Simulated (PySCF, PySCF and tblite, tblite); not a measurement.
# 2-fluorobenzoyl chloride (C7H4ClFO): a path driven as rotation about a bond, and NMR exchange, part 2 of 3

PySCF and tblite. Atoms count from 0. Earlier steps stand in the parts before.

## Step 10: Shieldings, end: PBE0/pcSseg-1

What the job is given:

```
{"job": {"kind": "nmr", "xc": "PBE0", "basis": "pcSseg-1", "pop": false}, "charge": 0, "multiplicity": 1}
O      3.042306     0.484958    -0.857031
C      2.324478     0.094748     0.001254
Cl     3.042988    -0.484201     1.524962
C      0.858740     0.023497    -0.000708
C      0.137851    -0.831224     0.835051
C     -1.240455    -0.883343     0.774099
C     -1.932760    -0.076108    -0.116506
C     -1.244335     0.784564    -0.952470
C      0.137411     0.823265    -0.895679
F      0.777669     1.672665    -1.704504
H      0.675648    -1.461357     1.525156
H     -1.779056    -1.555157     1.423893
H     -3.010253    -0.115490    -0.159768
H     -1.757875     1.425956    -1.651148
```

Standard output:

```text
coarse grid: 13880 points
cycle   1  E = -903.4700271202  dE =  1.998e+00  |g| = 9.220e-01  |ddm| = 3.995e+00
cycle   2  E = -902.8574529280  dE =  6.126e-01  |g| = 2.020e+00  |ddm| = 2.671e+00
cycle   3  E = -903.6254388487  dE = -7.680e-01  |g| = 2.408e-01  |ddm| = 2.061e+00
cycle   4  E = -903.6361350547  dE = -1.070e-02  |g| = 1.063e-01  |ddm| = 3.488e-01
cycle   5  E = -903.6382666254  dE = -2.132e-03  |g| = 3.585e-02  |ddm| = 1.303e-01
cycle   6  E = -903.6386019972  dE = -3.354e-04  |g| = 9.205e-03  |ddm| = 4.645e-02
cycle   7  E = -903.6386217489  dE = -1.975e-05  |g| = 2.904e-03  |ddm| = 1.021e-02
cycle   8  E = -903.6386235364  dE = -1.788e-06  |g| = 8.150e-04  |ddm| = 3.400e-03
final grid: 134504 points
cycle   9  E = -903.7122977708  dE = -2.240e-05  |g| = 1.266e-02  |ddm| = 4.631e-02
cycle  10  E = -903.7122103964  dE =  8.737e-05  |g| = 2.501e-02  |ddm| = 3.259e-02
cycle  11  E = -903.7123277707  dE = -1.174e-04  |g| = 2.493e-03  |ddm| = 2.321e-02
cycle  12  E = -903.7123290839  dE = -1.313e-06  |g| = 5.947e-04  |ddm| = 2.864e-03
cycle  13  E = -903.7123291461  dE = -6.213e-08  |g| = 1.967e-04  |ddm| = 7.240e-04
cycle  14  E = -903.7123291541  dE = -8.021e-09  |g| = 4.635e-05  |ddm| = 2.442e-04
cycle  15  E = -903.7123291545  dE = -4.115e-10  |g| = 2.410e-05  |ddm| = 7.940e-05
converged SCF energy = -903.7123291545

GIAO shielding tensors (ppm)
atom      isotropic    diamagn.    paramagn.     s11        s22        s33       span
  0 O     -259.944     394.441    -654.384   -674.440   -354.460    249.069    923.509
  1 C       15.747     242.464    -226.717    -87.211     46.634     87.818    175.029
  2 Cl     502.131    1145.682    -643.551    123.482    440.424    942.486    819.004
  3 C       60.645     266.399    -205.754     -3.190     36.611    148.513    151.703
  4 C       44.638     249.519    -204.882    -52.437     17.681    168.668    221.106
  5 C       58.040     253.012    -194.972    -48.277     42.587    179.810    228.087
  6 C       44.011     254.582    -210.571    -66.521     23.706    174.849    241.370
  7 C       63.886     257.207    -193.321    -22.962     47.627    166.994    189.957
  8 C       14.117     245.496    -231.379    -68.035     23.546     86.839    154.873
  9 F      277.990     474.757    -196.767    172.196    260.810    400.965    228.768
 10 H       23.129      30.565      -7.436     18.554     21.756     29.077     10.524
 11 H       24.192      29.991      -5.799     20.723     24.869     26.984      6.261
 12 H       23.817      29.815      -5.997     20.702     24.165     26.584      5.882
 13 H       24.259      29.929      -5.670     20.686     24.631     27.462      6.776
```

It took 28 s on 1 thread of Intel Xeon Platinum 8488C, shared host; peak memory 0.89 GiB.

Key values: HOMO -7.98 eV, LUMO -2.29 eV; dipole 4.77 D.

## Step 11: Single-point energy, saddle of leg 1: PBE0/pcSseg-1

What the job is given:

```
{"job": {"kind": "sp", "xc": "PBE0", "basis": "pcSseg-1", "pop": false}, "charge": 0, "multiplicity": 1}
O      2.891613    -0.970421     0.755336
C      2.316884    -0.061534     0.239466
Cl     3.247414     1.299194    -0.372055
C      0.856970     0.017771     0.067881
C      0.131627    -1.076017     0.561827
C     -1.242181    -1.134678     0.468440
C     -1.938670    -0.092655    -0.126737
C     -1.251964     0.999103    -0.623110
C      0.129347     1.052201    -0.526198
F      0.723817     2.140109    -1.028914
H      0.689529    -1.877455     1.021576
H     -1.772479    -1.989496     0.857750
H     -3.014298    -0.129401    -0.204562
H     -1.767610     1.823280    -1.090698
```

Standard output:

```text
coarse grid: 13880 points
cycle   1  E = -903.4665807489  dE =  2.002e+00  |g| = 9.286e-01  |ddm| = 3.967e+00
cycle   2  E = -902.8423211460  dE =  6.243e-01  |g| = 2.029e+00  |ddm| = 2.972e+00
cycle   3  E = -903.6243037029  dE = -7.820e-01  |g| = 2.345e-01  |ddm| = 2.359e+00
cycle   4  E = -903.6345877370  dE = -1.028e-02  |g| = 1.014e-01  |ddm| = 3.708e-01
cycle   5  E = -903.6362990205  dE = -1.711e-03  |g| = 2.979e-02  |ddm| = 1.197e-01
cycle   6  E = -903.6365032873  dE = -2.043e-04  |g| = 1.023e-02  |ddm| = 4.192e-02
cycle   7  E = -903.6365281293  dE = -2.484e-05  |g| = 3.107e-03  |ddm| = 1.152e-02
cycle   8  E = -903.6365301158  dE = -1.986e-06  |g| = 9.115e-04  |ddm| = 3.575e-03
final grid: 134504 points
cycle   9  E = -903.7107664221  dE = -2.324e-05  |g| = 1.224e-02  |ddm| = 4.809e-02
cycle  10  E = -903.7106875571  dE =  7.887e-05  |g| = 2.382e-02  |ddm| = 3.465e-02
cycle  11  E = -903.7107947688  dE = -1.072e-04  |g| = 2.442e-03  |ddm| = 2.447e-02
cycle  12  E = -903.7107959944  dE = -1.226e-06  |g| = 6.088e-04  |ddm| = 2.788e-03
cycle  13  E = -903.7107960575  dE = -6.309e-08  |g| = 1.816e-04  |ddm| = 7.791e-04
cycle  14  E = -903.7107960641  dE = -6.563e-09  |g| = 4.408e-05  |ddm| = 2.410e-04
cycle  15  E = -903.7107960644  dE = -3.529e-10  |g| = 2.393e-05  |ddm| = 7.192e-05
converged SCF energy = -903.7107960644
```

Run time: 14 s. Hardware: 1 thread of Intel Xeon Platinum 8488C, shared host; peak memory 0.7 GiB.

Key values: HOMO -7.98 eV, LUMO -2.34 eV; dipole 4.39 D.

Single-point energy, minimum 1: PBE0/pcSseg-1:

What the job is given:

```
{"job": {"kind": "sp", "xc": "PBE0", "basis": "pcSseg-1", "pop": false}, "charge": 0, "multiplicity": 1}
O      2.973491    -1.080624     0.196435
C      2.322658    -0.086512     0.135220
Cl     3.104161     1.486593     0.281382
C      0.858029    -0.023480     0.010331
C      0.132012    -1.078001     0.573343
C     -1.246947    -1.099121     0.524270
C     -1.933747    -0.073096    -0.107716
C     -1.238060     0.966858    -0.697128
C      0.144543     0.988425    -0.633062
F      0.779764     1.992359    -1.251108
H      0.682031    -1.870311     1.057410
H     -1.788148    -1.916233     0.974690
H     -3.011896    -0.085958    -0.149738
H     -1.747826     1.766421    -1.211229
```

Standard output:

```text
coarse grid: 13880 points
cycle   1  E = -903.4681571455  dE =  1.999e+00  |g| = 9.237e-01  |ddm| = 3.938e+00
cycle   2  E = -902.8555312867  dE =  6.126e-01  |g| = 2.016e+00  |ddm| = 2.639e+00
cycle   3  E = -903.6241495581  dE = -7.686e-01  |g| = 2.336e-01  |ddm| = 2.072e+00
cycle   4  E = -903.6344934654  dE = -1.034e-02  |g| = 9.783e-02  |ddm| = 3.464e-01
cycle   5  E = -903.6360841984  dE = -1.591e-03  |g| = 2.897e-02  |ddm| = 1.089e-01
cycle   6  E = -903.6362786097  dE = -1.944e-04  |g| = 9.918e-03  |ddm| = 4.072e-02
cycle   7  E = -903.6363015678  dE = -2.296e-05  |g| = 2.997e-03  |ddm| = 1.081e-02
cycle   8  E = -903.6363034689  dE = -1.901e-06  |g| = 8.686e-04  |ddm| = 3.402e-03
final grid: 134504 points
cycle   9  E = -903.7108009770  dE = -2.346e-05  |g| = 1.252e-02  |ddm| = 4.218e-02
cycle  10  E = -903.7107204700  dE =  8.051e-05  |g| = 2.423e-02  |ddm| = 3.257e-02
cycle  11  E = -903.7108305108  dE = -1.100e-04  |g| = 2.535e-03  |ddm| = 2.264e-02
cycle  12  E = -903.7108318312  dE = -1.320e-06  |g| = 6.197e-04  |ddm| = 2.740e-03
cycle  13  E = -903.7108318956  dE = -6.440e-08  |g| = 1.877e-04  |ddm| = 7.929e-04
cycle  14  E = -903.7108319027  dE = -7.143e-09  |g| = 4.612e-05  |ddm| = 2.473e-04
cycle  15  E = -903.7108319031  dE = -3.927e-10  |g| = 2.502e-05  |ddm| = 7.093e-05
converged SCF energy = -903.7108319031
```

Run time: 14 s. Hardware: 1 thread of Intel Xeon Platinum 8488C, shared host; peak memory 0.7 GiB.

This run: HOMO -7.96 eV, LUMO -2.20 eV; dipole 4.32 D.

## Step 12: Barriers, rates and exchange

What the job is given:

```
{"job": {"smiles": "O=C(Cl)c1ccccc1F", "charge": 0, "mult": 1, "motion": "rotation", "what": "aryl carbonyl or vinyl", "atoms": [3, 1], "drives": [{"terms": [["t", [4, 3, 1, 0], 0.25], ["t", [4, 3, 1, 2], 0.25], ["t", [8, 3, 1, 0], 0.25], ["t", [8, 3, 1, 2], 0.25]], "by": 180, "n": 12}], "study": "path", "level": {"kind": "nmr", "xc": "PBE0", "basis": "pcSseg-1"}, "fields": [90, 270, 400], "first": 2, "seed": 877, "kind": "path"}, "charge": 0, "multiplicity": 1}
O      2.889779    -0.602296     1.135365
C      2.308847    -0.014212     0.279608
Cl     3.213068     0.849765    -0.962625
C      0.849275     0.019234     0.097224
C      0.135687    -1.106320     0.521571
C     -1.234712    -1.177555     0.375231
C     -1.928242    -0.113678    -0.182474
C     -1.249410     1.022571    -0.583711
C      0.126714     1.081979    -0.446293
F      0.739390     2.215525    -0.810867
H      0.690074    -1.923125     0.957541
H     -1.764436    -2.059856     0.698540
H     -2.999930    -0.163948    -0.297861
H     -1.768133     1.870759    -1.001933
```

Standard output:

```text
stationary points (kcal/mol above the start)
  n  kind          group   xTB      DFT    lowest mode
  0  minimum      C1       0.00     0.00      32.9
  1  saddle       Cs       0.31     0.04     -29.3
  2  intermediate C1      -0.00    -0.00      32.9
  3  saddle       C1       1.59     2.92     -42.0
  4  minimum      C1      -0.50    -0.94      27.9

GFN2-xTB energies: T/K, barrier G, reaction G (kcal/mol), k forward, k back (1/s)
 150.00     1.56    -0.52   1.59e+10   2.78e+09
 200.00     1.65    -0.53   5.92e+10   1.55e+10
 250.00     1.76    -0.54   1.29e+11   4.32e+10
 298.15     1.87    -0.55   2.12e+11    8.3e+10
 350.00     2.00    -0.57   3.09e+11   1.37e+11
 400.00     2.14    -0.58   4.06e+11   1.95e+11
 500.00     2.43    -0.61   5.94e+11   3.23e+11

PBE0/pcSseg-1 + D3(BJ) energies: T/K, barrier G, reaction G (kcal/mol), k forward, k back (1/s)
 150.00     2.89    -0.96   1.93e+08    7.7e+06
 200.00     2.98    -0.97   2.31e+09      2e+08
 250.00     3.08    -0.98   1.04e+10   1.44e+09
 298.15     3.20    -0.99   2.77e+10   5.17e+09
 350.00     3.33    -1.01   5.89e+10   1.38e+10
 400.00     3.46    -1.02   1.01e+11    2.8e+10
 500.00     3.76    -1.05   2.15e+11   7.48e+10
```

Barriers by level (kcal/mol; entropies in cal/(mol K)). Zero-point and thermal terms come from xTB in every row. ΔG‡ leaves symmetry out; the rate counts one path and all 2 saddles; effective ΔG‡, where given, is the barrier that would give that rate by Eyring's equation alone:

```tsv
level	ΔE‡	with zero-point	ΔH‡	ΔS‡	ΔG‡ (298 K)	ΔE of reaction	k at 298 K (1/s)	effective ΔG‡
GFN2-xTB	1.59	1.41	0.97	-3.0	1.87	-0.50	2.1e+11	2.00
PBE0/pcSseg-1 + D3(BJ)	2.92	2.74	2.30	-3.0	3.20	-0.94	2.8e+10	3.21
```

Sites that the driver pairs across this motion, and where their lines would merge (no couplings; faster rotations or exchange between molecules can average them sooner):

```tsv
nucleus	sites: shielding (ppm)	proton frequency (MHz)	spread (Hz)	coalescence (K)	lines at 298 K
13C	C1: 10.8; C1 (end): 15.7	400	493	not given	–
13C	C4: 48.1; C4 (end): 44.6	400	352	not given	–
13C	C3: 58.2; C3 (end): 60.6	400	250	not given	–
19F	F9: 277.3; F9 (end): 278.0	400	250	not given	–
1H	H10: 23.66; H10 (end): 23.13	400	214	not given	–
17O	O0: -257.9; O0 (end): -259.9	400	112	not given	–
13C	C6: 44.8; C6 (end): 44.0	400	76	not given	–
13C	C8: 14.8; C8 (end): 14.1	400	74	not given	–
```

A dash: the driver gave no coalescence for this row (it judged the minor form too scarce).

Rows that set an atom against itself at the end compare its shielding in the two forms.

Lines of quadrupolar nuclei are broad, so their coalescence could hardly be seen.

## Step 13: Shieldings, start: HF/pcSseg-1

What the job is given:

```
{"job": {"kind": "nmr", "xc": "HF", "basis": "pcSseg-1", "pop": false}, "charge": 0, "multiplicity": 1}
O      2.889779    -0.602296     1.135365
C      2.308847    -0.014212     0.279608
Cl     3.213068     0.849765    -0.962625
C      0.849275     0.019234     0.097224
C      0.135687    -1.106320     0.521571
C     -1.234712    -1.177555     0.375231
C     -1.928242    -0.113678    -0.182474
C     -1.249410     1.022571    -0.583711
C      0.126714     1.081979    -0.446293
F      0.739390     2.215525    -0.810867
H      0.690074    -1.923125     0.957541
H     -1.764436    -2.059856     0.698540
H     -2.999930    -0.163948    -0.297861
H     -1.768133     1.870759    -1.001933
```

Standard output:

```text
final grid: 134504 points
cycle   1  E = -900.8374648064  dE =  3.057e+00  |g| = 1.013e+00  |ddm| = 3.833e+00
cycle   2  E = -900.9747826274  dE = -1.373e-01  |g| = 8.073e-01  |ddm| = 1.530e+00
cycle   3  E = -901.0947383785  dE = -1.200e-01  |g| = 1.148e-01  |ddm| = 8.200e-01
cycle   4  E = -901.0991132167  dE = -4.375e-03  |g| = 4.616e-02  |ddm| = 1.909e-01
cycle   5  E = -901.0997947363  dE = -6.815e-04  |g| = 1.283e-02  |ddm| = 7.003e-02
cycle   6  E = -901.0999042912  dE = -1.096e-04  |g| = 6.730e-03  |ddm| = 2.825e-02
cycle   7  E = -901.0999389073  dE = -3.462e-05  |g| = 2.506e-03  |ddm| = 1.959e-02
cycle   8  E = -901.0999435916  dE = -4.684e-06  |g| = 7.984e-04  |ddm| = 7.430e-03
cycle   9  E = -901.0999440208  dE = -4.292e-07  |g| = 2.508e-04  |ddm| = 2.288e-03
cycle  10  E = -901.0999440578  dE = -3.697e-08  |g| = 1.156e-04  |ddm| = 5.755e-04
cycle  11  E = -901.0999440674  dE = -9.586e-09  |g| = 3.932e-05  |ddm| = 3.080e-04
cycle  12  E = -901.0999440690  dE = -1.622e-09  |g| = 2.027e-05  |ddm| = 1.131e-04
cycle  13  E = -901.0999440694  dE = -3.795e-10  |g| = 8.933e-06  |ddm| = 4.773e-05
converged SCF energy = -901.0999440694

GIAO shielding tensors (ppm)
atom      isotropic    diamagn.    paramagn.     s11        s22        s33       span
  0 O     -267.921     396.210    -664.131   -708.885   -395.386    300.508   1009.393
  1 C       16.486     240.909    -224.423   -106.947     70.645     85.760    192.708
  2 Cl     562.723    1144.898    -582.175    208.666    461.891   1017.612    808.947
  3 C       66.217     264.428    -198.211     -3.346     39.419    162.578    165.924
  4 C       49.667     251.049    -201.382    -64.414     29.920    183.494    247.908
  5 C       64.780     254.879    -190.100    -47.758     53.197    188.900    236.657
  6 C       45.897     255.527    -209.630    -76.023     28.329    185.384    261.408
  7 C       70.652     256.457    -185.805    -21.565     56.594    176.927    198.492
  8 C       22.228     245.020    -222.792    -78.537     36.776    108.446    186.983
  9 F      329.517     476.243    -146.726    254.640    308.043    425.869    171.230
 10 H       23.683      31.336      -7.653     19.264     23.698     28.087      8.824
 11 H       24.601      30.460      -5.859     20.448     26.209     27.146      6.698
 12 H       23.995      29.879      -5.884     20.464     24.798     26.723      6.259
 13 H       24.518      29.892      -5.373     20.119     25.461     27.975      7.856
```

Wall time 14 s (1 thread of Intel Xeon Platinum 8488C, shared host); peak memory 0.89 GiB.

Key values: HOMO -10.06 eV, LUMO 1.43 eV; dipole 4.80 D.

## Step 14: Single-point energy, saddle of leg 2: HF/pcSseg-1

What the job is given:

```
{"job": {"kind": "sp", "xc": "HF", "basis": "pcSseg-1", "pop": false}, "charge": 0, "multiplicity": 1}
O      3.092172    -0.579351    -0.704174
C      2.330188    -0.030833     0.013306
Cl     2.912495     0.958756     1.366898
C      0.850800    -0.044026    -0.014150
C      0.135933    -0.996573     0.704232
C     -1.247098    -0.999843     0.670922
C     -1.931697    -0.053674    -0.074659
C     -1.236796     0.902757    -0.793756
C      0.145281     0.897761    -0.755363
F      0.822488     1.827744    -1.449510
H      0.673060    -1.730987     1.283915
H     -1.791490    -1.744081     1.230729
H     -3.010333    -0.058214    -0.096994
H     -1.745004     1.650565    -1.381396
```

Standard output:

```text
final grid: 134504 points
cycle   1  E = -900.8345134929  dE =  3.042e+00  |g| = 1.009e+00  |ddm| = 3.841e+00
cycle   2  E = -900.9701114059  dE = -1.356e-01  |g| = 8.102e-01  |ddm| = 1.348e+00
cycle   3  E = -901.0909370803  dE = -1.208e-01  |g| = 1.153e-01  |ddm| = 6.728e-01
cycle   4  E = -901.0953549279  dE = -4.418e-03  |g| = 4.793e-02  |ddm| = 1.824e-01
cycle   5  E = -901.0960938616  dE = -7.389e-04  |g| = 1.365e-02  |ddm| = 6.883e-02
cycle   6  E = -901.0962177227  dE = -1.239e-04  |g| = 7.314e-03  |ddm| = 2.769e-02
cycle   7  E = -901.0962578747  dE = -4.015e-05  |g| = 2.763e-03  |ddm| = 1.874e-02
cycle   8  E = -901.0962633076  dE = -5.433e-06  |g| = 8.304e-04  |ddm| = 7.383e-03
cycle   9  E = -901.0962637132  dE = -4.056e-07  |g| = 2.526e-04  |ddm| = 1.977e-03
cycle  10  E = -901.0962637436  dE = -3.046e-08  |g| = 1.105e-04  |ddm| = 4.740e-04
cycle  11  E = -901.0962637498  dE = -6.159e-09  |g| = 2.869e-05  |ddm| = 2.616e-04
cycle  12  E = -901.0962637504  dE = -5.582e-10  |g| = 1.124e-05  |ddm| = 7.795e-05
converged SCF energy = -901.0962637504
```

Wall time 5.2 s (1 thread of Intel Xeon Platinum 8488C, shared host); peak memory 0.61 GiB.

Key values: HOMO -10.02 eV, LUMO 2.29 eV; dipole 4.71 D.

(Part 2 of 3 ends here.)
